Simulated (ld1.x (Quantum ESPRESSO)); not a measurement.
# Pseudopotential generation for Ni: TM, PBEsol

Task: generate the file, and judge it by its errors in other configurations, its logarithmic derivatives, its ghosts and its cutoff.

The numbers are computed with ld1.x (Quantum ESPRESSO) 7.5 (PBEsol, scalar-relativistic, spin-unpolarised reference atom).

## (1) Starting point

The settings as typed:

* element: nickel (Ni, Z = 28)
* type: norm-conserving Troullier–Martins (Kleinman–Bylander form)
* frozen core: [Ar]
* valence charge: 10
* reference configuration: 3d9 4s1 4p0
* partial waves: 4s (bound): rc 2.05 bohr; 4p (bound, empty): rc 3.15 bohr; 3d (bound): rc 1.00 bohr
* local potential: all-electron potential smoothed inside 1.25 bohr (lloc = -1)
* core correction: a·sin(br)/r model core inside 0.50 bohr

An earlier all-electron run gives the scale for the radii.

All-electron outer shells of the reference configuration (PBEsol, scalar-relativistic, ld1.x):

```json
{"shell": "3s", "level (eV)": "-105.72", "outermost node (bohr)": "0.30", "outermost maximum (bohr)": "0.64"}
{"shell": "3p", "level (eV)": "-66.33", "outermost node (bohr)": "0.27", "outermost maximum (bohr)": "0.65"}
{"shell": "3d", "level (eV)": "-4.67", "outermost node (bohr)": "–", "outermost maximum (bohr)": "0.63"}
{"shell": "4s", "level (eV)": "-4.49", "outermost node (bohr)": "0.93", "outermost maximum (bohr)": "2.35"}
{"shell": "4p", "level (eV)": "-0.70", "outermost node (bohr)": "1.02", "outermost maximum (bohr)": "3.60"}
```

## (2) The generation run

Ni.in

```
 &input
   title='Ni', zed=28., rel=1, dft='PBESOL', iswitch=3,
   config='[Ar] 3d9 4s1 4p0',
   nld=3, rlderiv=3.40, eminld=-2.0, emaxld=5.0, deld=0.02
 /
 &inputp
   pseudotype=2, tm=.true., lloc=-1, rcloc=1.25,
   nlcc=.true., rcore=0.50,
   file_pseudopw='Ni.UPF', file_wfcaegen='ae.wfc', file_wfcncgen='nc.wfc', file_beta='beta', file_chi='chi'
 /
3
4S  1  0   1.00   0.00  2.05  2.05  0.0
4P  2  1   0.00   0.00  3.15  3.15  0.0
3D  3  2   9.00   0.00  1.00  1.00  0.0
 &test
   configts(1)='3d9 4s1 4p0'
 /
```

Started as:

```bash
$ ld1.x < Ni.in > Ni.out
```

The output, Ni.out (without the banner and most projector matrices):

```text
     Program LD1 v.7.5
     --------------------------- All-electron run ----------------------------

     Ni
     scalar relativistic calculation

     atomic number is 28.00
     dft =PBESOL   lsd =0 sic =0 latt =0  beta=0.20 tr2=1.0E-14
     Exchange-correlation= PBESOL
                           (   1   4  10   8   0   0   0)
     mesh =1195 r(mesh) =  98.77016 a.u. xmin = -7.00 dx = 0.01250
     1 Ry =  13.60569312 eV, c = 137.03599908

     n l     nl                  e(Ry)          e(Ha)          e(eV)
     1 0     1S 1( 2.00)      -602.6422      -301.3211     -8199.3650
     2 0     2S 1( 2.00)       -71.6831       -35.8416      -975.2989
     2 1     2P 1( 6.00)       -61.6407       -30.8204      -838.6649
     3 0     3S 1( 2.00)        -7.7705        -3.8853      -105.7234
     3 1     3P 1( 6.00)        -4.8753        -2.4377       -66.3322
     3 2     3D 1( 9.00)        -0.3429        -0.1714        -4.6649
     4 0     4S 1( 1.00)        -0.3302        -0.1651        -4.4932
     4 1     4P 1( 0.00)        -0.0512        -0.0256        -0.6961

     final scf error:  5.7E-15 reached in  31 iterations

     Etot =   -3038.591457 Ry,   -1519.295729 Ha,  -41342.142892 eV

     Ekin =    3080.403773 Ry,    1540.201886 Ha,   41911.028425 eV
     Encl =   -7305.183289 Ry,   -3652.591645 Ha,  -99392.082040 eV
     Eh   =    1310.444714 Ry,     655.222357 Ha,   17829.508636 eV
     Exc  =    -124.256655 Ry,     -62.128327 Ha,   -1690.597913 eV

     normalization and overlap integrals

     s(1S/1S) =  1.000000  <r> =   0.0541  <r2> =    0.0039  r(max) =   0.0353
     s(2S/2S) =  1.000000  <r> =   0.2451  <r2> =    0.0709  r(max) =   0.2055
     s(2P/2P) =  1.000000  <r> =   0.2154  <r2> =    0.0570  r(max) =   0.1641
     s(3S/3S) =  1.000000  <r> =   0.7436  <r2> =    0.6397  r(max) =   0.6410
     s(3P/3P) =  1.000000  <r> =   0.7846  <r2> =    0.7290  r(max) =   0.6491
     s(3D/3D) =  1.000000  <r> =   1.1111  <r2> =    1.7707  r(max) =   0.6331
     s(4S/4S) =  1.000000  <r> =   2.9980  <r2> =   10.6070  r(max) =   2.3521
     s(4P/4P) =  1.000000  <r> =   5.1500  <r2> =   33.0828  r(max) =   3.5977

     ------------------------ End of All-electron run ------------------------

     --------------------- Generating NC pseudopotential ---------------------

      Generating local potential from pseudized AE potential:
      Matching radius rcloc =   1.2500

      Local pseudo, rcloc= 1.243 Estimated cut-off energy=    16.18 Ry

      Computing core charge for nlcc:

       r > 0.51 : true rho core
       r < 0.51 : rho core = a sin(br)/r    a=  22.15  b=   3.30

      Integrated core pseudo-charge :   9.12

      Wfc   4S  rcut= 2.050  Using Troullier-Martins method

      Wfc   4P  rcut= 3.136  Using Troullier-Martins method

      Wfc   3D  rcut= 0.993  Using Troullier-Martins method

     ------------------- End of pseudopotential generation -------------------

     [... the all-electron block is printed once more ...]


     Computing logarithmic derivative in   3.40098
     Computing logarithmic derivative in   3.40098
     Computing the partial wave expansion
     R is outside the sphere for l=    0 j= 0.00
     R is outside the sphere for l=    1 j= 0.00
     R is outside the sphere for l=    2 j= 0.00

     ---------------------- Testing the pseudopotential ----------------------

     Ni
     scalar relativistic calculation

     atomic number is 28.00   valence charge is 10.00
     dft =PBESOL   lsd =0 sic =0 latt =0  beta=0.20 tr2=1.0E-14
     mesh =1195 r(mesh) =  98.77016 xmin = -7.00 dx = 0.01250

     n l     nl             e AE (Ry)        e PS (Ry)    De AE-PS (Ry)
     3 2     3D   1( 9.00)       -0.34286       -0.34286       -0.00000
     1 0     4S   1( 1.00)       -0.33024       -0.33024        0.00000
     2 1     4P   1( 0.00)       -0.05116       -0.05116        0.00000

     eps = 7.5E-15  iter = 13

     Etot =   -3038.591457 Ry,   -1519.295729 Ha,  -41342.142892 eV
     Etotps =   -96.100214 Ry,     -48.050107 Ha,   -1307.510020 eV

     Ekin =     133.266723 Ry,      66.633362 Ha,    1813.186141 eV
     Encl =    -209.492395 Ry,    -104.746197 Ha,   -2850.289232 eV
     Ehrt =      76.969044 Ry,      38.484522 Ha,    1047.217190 eV
     Ecxc =     -37.083188 Ry,     -18.541594 Ha,    -504.542478 eV
     (Ecc =     -17.641965 Ry,      -8.820983 Ha,    -240.031166 eV)
     Epseu=     -59.760398 Ry,     -29.880199 Ha,    -813.081642 eV

     ---------------------- End of pseudopotential test ----------------------
```

It took 3.1 s on 1 thread of AMD EPYC 9R45, shared host. (Generation and the later configuration tests together.)

All-electron and pseudo partial waves u(r) = r·R(r), from the program's wave files:

```csv
r (bohr),3d AE,3d PS,4p AE,4p PS
0.158,0.2283,0.0993,0.0737,0.0026
0.315,0.6374,0.5243,-0.0398,0.0102
0.473,0.8768,0.9162,-0.1242,0.0228
0.630,0.9415,0.9880,-0.1316,0.0400
0.788,0.9085,0.9159,-0.0910,0.0618
0.945,0.8353,0.8353,-0.0306,0.0874
1.102,0.7510,0.7510,0.0344,0.1164
1.260,0.6680,0.6680,0.0972,0.1485
1.418,0.5919,0.5919,0.1544,0.1825
1.575,0.5246,0.5246,0.2048,0.2173
1.732,0.4654,0.4654,0.2488,0.2520
1.890,0.4132,0.4132,0.2870,0.2857
2.047,0.3679,0.3679,0.3195,0.3167
2.205,0.3281,0.3281,0.3472,0.3447
2.362,0.2933,0.2933,0.3703,0.3687
2.520,0.2624,0.2624,0.3894,0.3887
2.678,0.2352,0.2352,0.4050,0.4047
2.835,0.2112,0.2112,0.4172,0.4172
2.992,0.1899,0.1899,0.4265,0.4265
3.150,0.1707,0.1707,0.4333,0.4333
3.308,0.1536,0.1536,0.4378,0.4378
3.465,0.1384,0.1384,0.4402,0.4402
3.622,0.1248,0.1248,0.4408,0.4408
3.780,0.1125,0.1125,0.4399,0.4399
3.938,0.1015,0.1015,0.4376,0.4376
4.095,0.0916,0.0916,0.4341,0.4341
```

## (3) Testing the new file in other configurations

Ni.test.in

```
 &input
   title='Ni', zed=28., rel=1, dft='PBESOL', iswitch=2,
   config='[Ar] 3d9 4s1 4p0'
 /
 &test
   file_pseudo='Ni.UPF', nconf=8,
   configts(1)='3d9 4s1 4p0',
   configts(2)='3d8 4s2 4p0',
   configts(3)='3d8 4s1 4p0',
   configts(4)='3d8 4s0 4p0',
   configts(5)='3d7 4s2 4p0',
   configts(6)='3d8 4s1.5 4p0',
   configts(7)='3d7 4s2 4p1',
   configts(8)='3d7 4s0 4p0'
 /
```

Started as:

```bash
$ ld1.x < Ni.test.in > Ni.test.out
```

Ni.test.out, the pseudopotential blocks, each with the warnings that came before it:

```text
     ---------------------- Testing the pseudopotential ----------------------

     Ni
     scalar relativistic calculation

     atomic number is 28.00   valence charge is 10.00
     dft =PBESOL   lsd =0 sic =0 latt =0  beta=0.20 tr2=1.0E-14
     mesh =1195 r(mesh) =  98.77016 xmin = -7.00 dx = 0.01250

     n l     nl             e AE (Ry)        e PS (Ry)    De AE-PS (Ry)
     3 2     3D   1( 9.00)       -0.34286       -0.34286       -0.00000
     1 0     4S   1( 1.00)       -0.33024       -0.33024        0.00000
     2 1     4P   1( 0.00)       -0.05116       -0.05116        0.00000

     eps = 2.0E-15  iter = 12

     Etot =   -3038.591457 Ry,   -1519.295729 Ha,  -41342.142892 eV
     Etotps =   -96.100214 Ry,     -48.050107 Ha,   -1307.510014 eV

     Ekin =     133.266724 Ry,      66.633362 Ha,    1813.186148 eV
     Encl =    -209.492395 Ry,    -104.746197 Ha,   -2850.289232 eV
     Ehrt =      76.969044 Ry,      38.484522 Ha,    1047.217190 eV
     Ecxc =     -37.083188 Ry,     -18.541594 Ha,    -504.542478 eV
     (Ecc =     -17.641965 Ry,      -8.820983 Ha,    -240.031166 eV)
     Epseu=     -59.760399 Ry,     -29.880199 Ha,    -813.081643 eV

     ---------------------- End of pseudopotential test ----------------------

     ---------------------- Testing the pseudopotential ----------------------

     Ni
     [...]
     n l     nl             e AE (Ry)        e PS (Ry)    De AE-PS (Ry)
     3 2     3D   1( 8.00)       -0.65417       -0.67400        0.01983  !
     1 0     4S   1( 2.00)       -0.41616       -0.41278       -0.00338
     2 1     4P   1( 0.00)       -0.08762       -0.08689       -0.00074

     eps = 7.9E-15  iter = 13

     Etot =   -3038.473244 Ry,   -1519.236622 Ha,  -41340.534517 eV
     Etotps =   -95.972651 Ry,     -47.986326 Ha,   -1305.774443 eV
     dEtot_ae =       0.118213 Ry
     dEtot_ps =       0.127562 Ry,   Delta E=      -0.009349 Ry

     [...]
     ---------------------- End of pseudopotential test ----------------------

     ---------------------- Testing the pseudopotential ----------------------

     Ni
     [...]
     n l     nl             e AE (Ry)        e PS (Ry)    De AE-PS (Ry)
     3 2     3D   1( 8.00)       -1.31961       -1.33525        0.01563  !
     1 0     4S   1( 1.00)       -0.96845       -0.96482       -0.00362
     2 1     4P   1( 0.00)       -0.55314       -0.55413        0.00099

     eps = 1.5E-15  iter =  9

     Etot =   -3037.787020 Ry,   -1518.893510 Ha,  -41331.197968 eV
     Etotps =   -95.290061 Ry,     -47.645031 Ha,   -1296.487334 eV
     dEtot_ae =       0.804437 Ry
     dEtot_ps =       0.810152 Ry,   Delta E=      -0.005715 Ry

     [...]
     ---------------------- End of pseudopotential test ----------------------

     ---------------------- Testing the pseudopotential ----------------------

     Ni
     [...]
     n l     nl             e AE (Ry)        e PS (Ry)    De AE-PS (Ry)
     3 2     3D   1( 8.00)       -2.08291       -2.09408        0.01118  !
     1 0     4S   1( 0.00)       -1.57641       -1.57593       -0.00048
     2 1     4P   1( 0.00)       -1.08772       -1.10140        0.01368  !

     eps = 1.7E-15  iter =  9

     Etot =   -3036.518386 Ry,   -1518.259193 Ha,  -41313.937317 eV
     Etotps =   -94.023722 Ry,     -47.011861 Ha,   -1279.257911 eV
     dEtot_ae =       2.073072 Ry
     dEtot_ps =       2.076491 Ry,   Delta E=      -0.003420 Ry

     [...]
     ---------------------- End of pseudopotential test ----------------------

     BEWARE! Errors in PS-KS equations
     Warning: n=1, l=0 expected 0 nodes, found 1
     Warning: n=2, l=1 expected 0 nodes, found 2
     Warning: n=3, l=2 expected 0 nodes, found 1
     ---------------------- Testing the pseudopotential ----------------------

     Ni
     [...]
     n l     nl             e AE (Ry)        e PS (Ry)    De AE-PS (Ry)
     3 2     3D   1( 7.00)       -1.76634       -3.51625        1.74991  !
     1 0     4S   1( 2.00)       -1.10409       -1.27912        0.17503  !
     2 1     4P   1( 0.00)       -0.64347       -0.64347        0.00000

     eps = 3.7E-15  iter = 49

     Etot =   -3037.286252 Ry,   -1518.643126 Ha,  -41324.384668 eV
     Etotps =   -93.798156 Ry,     -46.899078 Ha,   -1276.188930 eV
     dEtot_ae =       1.305205 Ry
     dEtot_ps =       2.302057 Ry,   Delta E=      -0.996852 Ry

     [...]
     ---------------------- End of pseudopotential test ----------------------

     ---------------------- Testing the pseudopotential ----------------------

     Ni
     [...]
     n l     nl             e AE (Ry)        e PS (Ry)    De AE-PS (Ry)
     3 2     3D   1( 8.00)       -0.97270       -0.99050        0.01780  !
     1 0     4S   1( 1.50)       -0.68330       -0.67949       -0.00381
     2 1     4P   1( 0.00)       -0.30815       -0.30746       -0.00069

     eps = 1.2E-15  iter =  9

     Etot =   -3038.199279 Ry,   -1519.099639 Ha,  -41336.807037 eV
     Etotps =   -95.700475 Ry,     -47.850237 Ha,   -1302.071294 eV
     dEtot_ae =       0.392178 Ry
     dEtot_ps =       0.399739 Ry,   Delta E=      -0.007560 Ry

     [...]
     ---------------------- End of pseudopotential test ----------------------

     BEWARE! Errors in PS-KS equations
     ---------------------- Testing the pseudopotential ----------------------

     Ni
     [...]
     n l     nl             e AE (Ry)        e PS (Ry)    De AE-PS (Ry)
     3 2     3D   1( 7.00)       -1.19199       -0.19554       -0.99645  !
     1 0     4S   1( 2.00)       -0.59447       -0.00010       -0.59437  !
     2 1     4P   1( 1.00)       -0.19200       -0.00004       -0.19195  !

     eps = 4.0E-15  iter = 93

     Etot =   -3037.695744 Ry,   -1518.847872 Ha,  -41329.956093 eV
     Etotps =   -19.010949 Ry,      -9.505474 Ha,    -258.657135 eV
     dEtot_ae =       0.895713 Ry
     dEtot_ps =      77.089265 Ry,   Delta E=     -76.193552 Ry

     [...]
     ---------------------- End of pseudopotential test ----------------------

     ---------------------- Testing the pseudopotential ----------------------

     Ni
     [...]
     n l     nl             e AE (Ry)        e PS (Ry)    De AE-PS (Ry)
     3 2     3D   1( 7.00)       -3.45662       -3.51625        0.05963  !
     1 0     4S   1( 0.00)       -2.43992       -2.43992        0.00000
     2 1     4P   1( 0.00)       -1.84973       -1.96681        0.11708  !

     eps = 8.5E-15  iter =  8

     Etot =   -3033.766837 Ry,   -1516.883419 Ha,  -41276.500594 eV
     Etotps =   -91.239919 Ry,     -45.619959 Ha,   -1241.382336 eV
     dEtot_ae =       4.824620 Ry
     dEtot_ps =       4.860295 Ry,   Delta E=      -0.035675 Ry

     [...]
     ---------------------- End of pseudopotential test ----------------------
```

2 tests gave no usable energy difference (3d7 4s2 4p0; 3d7 4s2 4p1).

Energies count from the reference configuration 3d9 4s1 4p0; the error is all-electron less pseudo.

```tsv
valence configuration	charge	ΔE all-electron (eV)	error AE − PS (meV)
3d8 4s2 4p0	0	1.608	-127
3d8 4s1 4p0	+1	10.945	-78
3d8 4s0 4p0	+2	28.206	-47
3d8 4s1.5 4p0	+0.5	5.336	-103
3d7 4s0 4p0	+3	65.642	-485
```

## (4) Does it scatter like the atom?

Taken from the files of the generation run. The phase is arctan(r·u′/u) with u = r·R, unwrapped, with energies in Ry. A pole is an energy at which the radial function vanishes at the test radius. The pseudo phase is shifted by a multiple of π to meet the all-electron one at the reference energy. Levels narrower than the energy grid can be missing from the poles. The last column is the largest difference on the grid between −1 and +1 Ry.

| channel | radius (bohr) | reference (Ry) | poles AE | poles PS | window around the reference with phases within 0.05 rad (Ry) | largest difference near zero (rad) |
| --- | --- | --- | --- | --- | --- | --- |
| s | 3.40 | -0.33 | 0.24, 4.37 | 0.24, 4.21 | below 1.8 | 0.001 |
| p | 3.40 | -0.05 | 0.95 | 0.89, 2.15 | below 1.2 | 0.018 |
| d | 3.40 | -0.34 | -0.31, 2.29 | -0.31, 2.31 | below 3.8 | 0.011 |

Phases (rad) along the scan:

```csv
E (Ry),p AE,p PS,s AE,s PS
-2.00,1.350,1.349,1.331,1.331
-1.52,1.311,1.311,1.276,1.276
-1.04,1.244,1.243,1.149,1.149
-0.56,1.081,1.080,0.454,0.454
-0.08,0.248,0.248,-1.364,-1.364
0.40,-1.272,-1.278,-1.627,-1.627
0.88,-1.548,-1.566,-1.759,-1.760
1.36,-1.671,-1.749,-1.941,-1.947
1.84,-1.792,-4.273,-2.552,-2.604
2.32,-2.044,-4.781,-4.068,-4.116
2.80,-3.255,-4.954,-4.464,-4.482
3.28,-4.320,-5.418,-4.590,-4.603
3.76,-4.535,-7.159,-4.657,-4.668
4.24,-4.623,-7.605,-4.702,-4.715
4.72,-4.675,-7.728,-4.739,-4.756
```

## (5) Cutoff and ghost test in a Bessel basis

This step uses the generator's waves and projectors in a separate script. Basis: spherical Bessel functions vanishing at 20 bohr, q² up to the cutoff; potential fixed at the reference.

All-electron valence levels (Ry): 4s -0.3302, 4p -0.0512, 3d -0.3429. The lowest levels of each channel (Ry) by cutoff; the last column sums, over occupied levels, occupation times the distance from the level at 400 Ry. A positive value at high cutoff is not a bound level.

```csv
cutoff (Ry),s #1,s #2,p #1,d #1,f #1,Σ f·Δε (mRy)
8,-0.3265,0.0101,-0.0510,0.0629,0.1119,3655.5
25,-2.9132,-0.3299,-0.0511,0.0627,0.1119,3650.3
50,-3.6124,-0.3302,-0.0511,0.0624,0.1119,3647.3
100,-3.6353,-0.3302,-0.0511,0.0147,0.1119,3217.5
180,-3.6353,-0.3302,-0.0511,-0.3359,0.1119,62.4
230,-3.6353,-0.3302,-0.0511,-0.3426,0.1119,2.1
400,-3.6353,-0.3302,-0.0511,-0.3428,0.1119,0.0
```

The sum stays within 10 mRy from 230 Ry and within 1 mRy only somewhere over 300 Ry. The sum leaves out empty levels, which can need more. Ghost test: ghost state, bound below the all-electron valence or empty levels of the same l: s at -49.5 eV.

## (6) What came out

```
                                                quantity                                         value
               cutoffs for 10 and 1 mRy, occupied levels                        230 Ry and over 300 Ry
                                            bound ghosts                                s at -49.46 eV
                            largest test error (AE − PS)  -485 meV, for 3d7 4s0 4p0 (2 tests unsolved)
largest phase difference near zero energy, channels read                                     0.018 rad
```

What this shows: It has a bound ghost (s), a state that the atom doesn't have, and that rules the file out. The worst unpolarised test, 3d7 4s0 4p0, is off by 485 meV on 65.6 eV; by total energies transferability rates as poor. That test lies far up in energy; among those under 40 eV, nearer to bonding, the largest error is 127 meV. Of the tests 2 gave no usable energy difference, which is a warning in itself. By its cutoff, 230 Ry for the looser tolerance, it is very hard. The tighter tolerance needs over 300 Ry, and converged work needs a cutoff nearer that. The slowest occupied level is 3d: taken alone it needs 230 Ry to come within 1 mRy, against 21 Ry for 4s. Near zero energy the phases of the channels with partial waves agree within 0.018 rad. These are tests on the free atom; a crystal test is still owed.
